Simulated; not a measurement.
**CH6BNO: energies of removing a hydrogen in Python**

Aim: energies of removing a hydrogen, for CH6BNO, run from a script. SMILES: NBCO.

Program: an electronic-structure code, driven from Python. Level of theory: B3LYP/def2-SVP. These are calculated values, not measurements.

## (1) Starting point

Bond lengths: N1–B2 1.458 Å, B2–C3 1.582 Å, C3–O4 1.372 Å, N1–H5 1.093 Å, N1–H6 1.073 Å, B2–H7 1.208 Å, C3–H8 1.068 Å, C3–H9 1.159 Å, O4–H10 0.921 Å. Angles: N1–B2–C3 118.1°, N1–B2–H7 121.7°, C3–B2–H7 120.2°, B2–N1–H5 108.5°, B2–N1–H6 110.1°, H5–N1–H6 102.7°, B2–C3–O4 112.2°, B2–C3–H8 109.8°, B2–C3–H9 107.1°, O4–C3–H8 113.9°, O4–C3–H9 109.2°, H8–C3–H9 104.2°, C3–O4–H10 111.3°.

ch6bno.xyz, read by the script:

```xyz
10

N    -1.29670    0.92610    0.20350
B     0.09340    0.52330    0.37640
C     0.48100   -0.97660    0.05410
O     0.31530   -1.28010   -1.27400
H    -1.33090    1.76330   -0.49800
H    -1.66850    1.36330    1.10960
H     0.93600    1.29880    0.76140
H    -0.03790   -1.63450    0.71640
H     1.59700   -1.10910    0.33900
H     0.99450   -0.92570   -1.78560
```

## (2) The code

bde_ch6bno.py reads:

```python
"""X-H bond energies and deprotonation of CH6BNO without relaxation."""

import dft as az

BASIS_SET = "def2-SVP"
XC = "b3lyp"


def energy_of(molecule, charge=0, unpaired=0):
    calc = (
        molecule.calculation()
        .basis(gaussian=BASIS_SET)
        .functional(XC)
    )
    if charge:
        calc = calc.charge(charge)
    if unpaired:
        calc = calc.spin("collinear", total=unpaired)
    return calc.run().report["free_energy_ev"]

def without(molecule, index):
    rest = az.Crystal.molecule()
    for i, site in enumerate(molecule.cartesian_sites):
        if i != index:
            rest = rest.atom(site.symbol, site.position_ang)
    return rest

ch6bno = az.Crystal.molecule_from_extxyz("ch6bno.xyz")

whole = energy_of(ch6bno, 0)
hydrogen = energy_of(az.Crystal.molecule().atom("H", (0, 0, 0)), 0, 1)
print(f"E(molecule) = {whole:.5f} eV, E(H) = {hydrogen:.5f} eV")
for index in [5, 6, 8]:
    radical = energy_of(without(ch6bno, index), 0, 1)
    print(f"H{index}: homolysis {96.485332 * (radical + hydrogen - whole):.1f} kJ/mol")
    anion = energy_of(without(ch6bno, index), -1)
    print(f"H{index}: loss of a proton {96.485332 * (anion - whole):.1f} kJ/mol")
```

## (3) The run

Launch:

```bash
$ python bde_ch6bno.py
```

What it wrote:

```text
E(molecule) = -5343.30357 eV, E(H) = -13.63995 eV
H5: homolysis 385.6 kJ/mol
H5: loss of a proton 1614.1 kJ/mol
H6: homolysis 428.2 kJ/mol
H6: loss of a proton 1860.8 kJ/mol
H8: homolysis 411.9 kJ/mol
H8: loss of a proton 1826.9 kJ/mol
```

It took 17 s on 1 thread of Intel Xeon Platinum 8488C (Sapphire Rapids), shared host; peak memory 0.24 GiB.

## (4) What the script built

Run 8 starts from these 9 atoms:

```xyz
9

N    -1.297    0.926    0.203
B     0.093    0.523    0.376
C     0.481   -0.977    0.054
O     0.315   -1.280   -1.274
H    -1.331    1.763   -0.498
H    -1.669    1.363    1.110
H     0.936    1.299    0.761
H    -0.038   -1.635    0.716
H     0.995   -0.926   -1.786
```

## (5) The runs side by side

From the records of these 8 runs:

```
run             system  unpaired or total moment  energy (eV)  <S²>  SCF cycles  CPU time (s)
  1             CH6BNO                   not set   -5343.3036  0.00          16           1.6
  2                  H                         1     -13.6399  0.75           6          0.05
  3             CH5BNO                         1   -5325.6676  0.76          21           3.1
  4  CH5BNO, charge -1                   not set   -5326.5751  0.00          15           1.2
  5             CH5BNO                         1   -5325.2260  0.75          24           3.8
  6  CH5BNO, charge -1                   not set   -5324.0173  0.00          19           1.5
  7             CH5BNO                         1   -5325.3943  0.75          17           2.7
  8  CH5BNO, charge -1                   not set   -5324.3686  0.00          17           1.9
```

Totals carry meaning only in balanced differences at one level of theory.

## (6) Summary of results

| quantity | value |
| --- | --- |
| weakest bond to hydrogen among those tried (homolysis) | H5 (counted from 0), 385.6 kJ/mol |
| easiest loss of a proton among those tried | H5, 1614.1 kJ/mol |
| runs compared | 8 |

**Reading.** The fragments aren't relaxed and zero-point energy is left out, so these aren't bond dissociation enthalpies. Losing a bare proton in the gas phase costs far more than homolysis, as charges must be parted. All 8 runs converged, in 6 to 24 cycles. Notes:
- The geometry is a force-field or estimated start, not a minimum of this method, and the basis set is short of its limit. All parts are taken at fixed geometry, without zero-point energy.
- b3lyp holds the VWN-RPA fit, as in Gaussian; the form of ORCA and Turbomole is b3lyp5.
- Anions want diffuse functions, which this basis lacks.
